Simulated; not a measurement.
# CaGaSnH: the cost of one run

Computed with an electronic-structure code (DFT LDA, scalar-relativistic, unless a step's input says otherwise).

### 1 The starting structure

It takes space group P3m1 (No. 156, trigonal). Conventional cell: a = 4.385 Å, b = 4.385 Å, c = 4.968 Å, α = 90.00°, β = 90.00°, γ = 120.00°. Ca (site symmetry 3m) has 3 H at 2.54 Å in its first shell of neighbours. Ga (site symmetry 3m) is surrounded by 1 H at 1.73 Å. Sn (site symmetry 3m) is surrounded by 3 Ga at 2.67 Å. Around H (site symmetry 3m) lie 1 Ga at 1.73 Å and 3 Ca at 2.54 Å.

Structure file:

```cif
data_structure
_symmetry_space_group_name_H-M 'P 1'
_symmetry_Int_Tables_number 1
_cell_length_a 4.3852
_cell_length_b 4.3852
_cell_length_c 4.9679
_cell_angle_alpha 90.000
_cell_angle_beta 90.000
_cell_angle_gamma 120.000
_cell_volume 82.73
loop_
_atom_site_label
_atom_site_type_symbol
_atom_site_fract_x
_atom_site_fract_y
_atom_site_fract_z
_atom_site_occupancy
Ca1 Ca 0.33333 0.66667 0.00000 1
Ga1 Ga 0.00000 0.00000 0.61640 1
Sn1 Sn 0.66667 0.33333 0.44650 1
H1 H 0.00000 0.00000 0.96400 1
```

Atoms are numbered in the order of the input: Ca1, Ga2, Sn3, H4.

### 2 The deformed structure

Space group P3m1 before, P1 after.

### 3 Full-potential LAPW

input.yaml reads:

```yaml
crystal:
  lattice:
    - [4.3851980078, 0.0438519801, 0.0438519801]
    - [-2.1546220752, 3.7757668854, 0.0160509387]
    - [0.049679, 0.049679, 4.9679]
  atoms:
    - { symbol: Ca, position: [0.3333333333, 0.6666666667, 0.0] }
    - { symbol: Ga, position: [0.0, 0.0, 0.6164] }
    - { symbol: Sn, position: [0.6666666667, 0.3333333333, 0.4465] }
    - { symbol: H, position: [0.0, 0.0, 0.964] }
kpoints:
  mp_grid: { grid: [8, 8, 6] }
  band_path:
    path:
      - [0.0, 0.0, 0.0]
      - [0.0, -0.5, 0.0]
      - [0.0, 0.0, 0.5]
      - [0.0, 0.0, 0.0]
      - [-0.5, 0.0, 0.0]
      - [-0.5, 0.5, -0.5]
      - [0.0, 0.0, 0.0]
      - [-0.5, 0.0, -0.5]
      - [-0.5, 0.5, 0.0]
    npoints: 5
scf:
  occupations: { method: fermi_dirac, width: 0.02 }
hamiltonian:
  xc: lda
  pseudopotentials: { kind: all_electron, lapw: { basis_error: 0.0005 } }
output:
  forces: true
  stress: true
  eigenvalues: true
```

Launch:

```
> dft run input.yaml --threads 1 --pin off --max-ram 4096MiB --backend cpu --events-out ev --progress --plain --runs-dir out
```

Q: Estimate wall time and peak memory on 1 thread of Arm Neoverse V2, shared host.

About 9.9 min, with a peak of 1.8 GiB.
